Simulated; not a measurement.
# P2C2O: from a guess to a relaxed structure

Aim: relax a trial structure of P2C2O and see where it ends.

Computed with an electronic-structure code (DFT PBE+D3(BJ), scalar-relativistic, plane waves, PAW, unless a step's input says otherwise).

## Step 1: The system as given

It takes space group P-3m1 (No. 164, trigonal). Conventional cell: a = 3.534 Å, b = 3.534 Å, c = 7.665 Å, α = 90.00°, β = 90.00°, γ = 120.00°. P (site symmetry 3m) is surrounded by 1 C at 1.30 Å. C (site symmetry 3m) has 1 P at 1.30 Å as nearest neighbours. Around O (site symmetry -3m) lie 6 C at 2.86 Å.

Structure file:

```
P C O
1.0
     3.53435    0.00000    0.00000
    -1.76718    3.06084    0.00000
     0.00000    0.00000    7.66537
P C O
2 2 1
Direct
  0.33333 0.66667 0.06795
  0.66667 0.33333 0.93205
  0.33333 0.66667 0.23773
  0.66667 0.33333 0.76227
  0.00000 0.00000 0.50000
```

Recipe of the guess: random cell by space group and Wyckoff sites (P-3m1, No. 164). Its size is a rough estimate.

## Step 2: A first look at the guess

Input file input.yaml:

```yaml
crystal:
  lattice:
    - [3.53435145, 0.0, 0.0]
    - [-1.76717573, 3.06083815, 0.0]
    - [0.0, 0.0, 7.66536985]
  atoms:
    - { symbol: P, position: [0.33333333, 0.66666667, 0.06794622] }
    - { symbol: P, position: [0.66666667, 0.33333333, 0.93205378] }
    - { symbol: C, position: [0.33333333, 0.66666667, 0.23772774] }
    - { symbol: C, position: [0.66666667, 0.33333333, 0.76227226] }
    - { symbol: O, position: [0.0, 0.0, 0.5] }
basis:
  ecutwfc: 420
kpoints:
  mp_grid: { grid: [6, 6, 2] }
hamiltonian:
  xc: pbe
  dispersion: d3bj
scf:
  occupations: { method: gaussian, width: 0.1 }
  lower_state_search: "off"
output:
  forces: true
  stress: true
  eigenvalues: true
```

On the command line:

```sh
$ dft run input.yaml --threads 1 --pin off --max-ram 2560MiB --backend cpu --events-out ev --progress --plain --runs-dir out
```

The log of the run, shortened:

```text
[...]
SCF converged after 11 iterations
Free energy (F): -2557.676853 eV
[...]
E sigma→0 (E₀):  -2557.669534 eV
Entropy (-TS):   -0.014638 eV (-2.928 meV/atom)
Fermi energy:    2.373619 eV
[...]
--- Forces (eV/Å), atoms counted from 1 ---
  atom   1  P      0.00000000    -0.00000000   -26.39309162
  atom   2  P     -0.00000000     0.00000000    26.39309162
  atom   3  C     -0.00000000     0.00000000    31.25122405
  atom   4  C      0.00000000    -0.00000000   -31.25122405
  atom   5  O      0.00000000     0.00000000     0.00000000
[...]
--- Stress (GPa, compression-positive) ---
        2.342223      -0.000000      -0.000000
       -0.000000       2.342223       0.000000
       -0.000000       0.000000     144.404010
  P = ⅓ Tr σ = 49.6962 GPa (496.962 kbar)
--- Band table (eV; the first three rows and the last of 14) ---
  k-point 0: bands = ["-14.0904", "-13.0689", "-11.4574", "-6.4928", "-1.4013", "-1.4013", "-0.2194", "0.6982", "0.6982", "1.2639", "2.3066", "2.3066", "2.5779", "3.3372", "4.6995", "4.6995", "6.5522"]
[...]
```

Wall time 3.6 s (1 thread of Arm Neoverse N1, shared host); peak memory 0.31 GiB.

From the probe: pressure 49.7 GPa, largest force 31.25 eV/Å, gap on this mesh none (metal). A cheap, loose relaxation comes first.

## Step 3: Spin check on a coarse mesh

Changes to input.yaml since step 2:

```diff
@@ -8,5 +8,5 @@
     - { symbol: P, position: [0.66666667, 0.33333333, 0.93205378] }
-    - { symbol: C, position: [0.33333333, 0.66666667, 0.23772774] }
-    - { symbol: C, position: [0.66666667, 0.33333333, 0.76227226] }
-    - { symbol: O, position: [0.0, 0.0, 0.5] }
+    - { symbol: C, position: [0.33333333, 0.66666667, 0.23772774], spin: 1.0 }
+    - { symbol: C, position: [0.66666667, 0.33333333, 0.76227226], spin: 1.0 }
+    - { symbol: O, position: [0.0, 0.0, 0.5], spin: 1.0 }
 basis:
@@ -25 +25,4 @@
   eigenvalues: true
+  populations: true
+magnetization:
+  spin_polarized: true
```

On the command line:

```sh
$ dft run input.yaml --threads 1 --pin off --max-ram 2560MiB --backend cpu --events-out ev --progress --plain --runs-dir out
```

The log of the run, shortened:

```text
[...]
SCF converged after 28 iterations
Magnetization: 3.2892 μB (13.6446 up, 10.3554 down)
Absolute magnetization: 3.3551 μB (∫|ρ↑−ρ↓|, with the PAW one-centre terms)
Spin contamination: 0.0541 ħ² per cell (⟨S²⟩ above its minimum at these occupations)
[...]
  k-point 0 ↑: bands = ["-15.3917", "-13.8126", "-11.2458", "-6.3129", "-1.1742", "-1.1395", "-1.1395", "-0.1257", "-0.1257", "0.9146", "0.9716", "0.9716", "1.4422", "3.3226", "4.8752", "4.8752", "6.7981", "6.7981", "7.9402"]
[...]
--- Löwdin populations: 5 sites ---
  site symbol       q [e]    m [muB]
     0      P      4.3335    -0.0127
     1      P      4.3335    -0.0127
     2      C      4.4606     0.6737
     3      C      4.4606     0.6737
     4      O      5.9996     1.9383
  spilling = 0.017173 (of n_electrons = 24.000000)
```

It took 15 s on 1 thread of Arm Neoverse N1, shared host; peak memory 0.32 GiB.

By site:

| atom | moment in the atom's sphere (μB) | Löwdin electrons |
| --- | --- | --- |
| P1 | 0.01 | 4.33 |
| P2 | 0.01 | 4.33 |
| C3 | 0.24 | 4.46 |
| C4 | 0.24 | 4.46 |
| O5 | 1.91 | 6.00 |

The Löwdin counts miss 0.41 of the 24 electrons, which the atomic orbitals do not span, so they are no charges.

The same cell is solved with trial moments on C and O. The largest site moment that stays is 1.91 μB and the cell's total 3.29 μB. The workflow keeps spin only above 0.25 μB on a site, so spin is kept from here on.

(Part 1 of 4 ends here.)
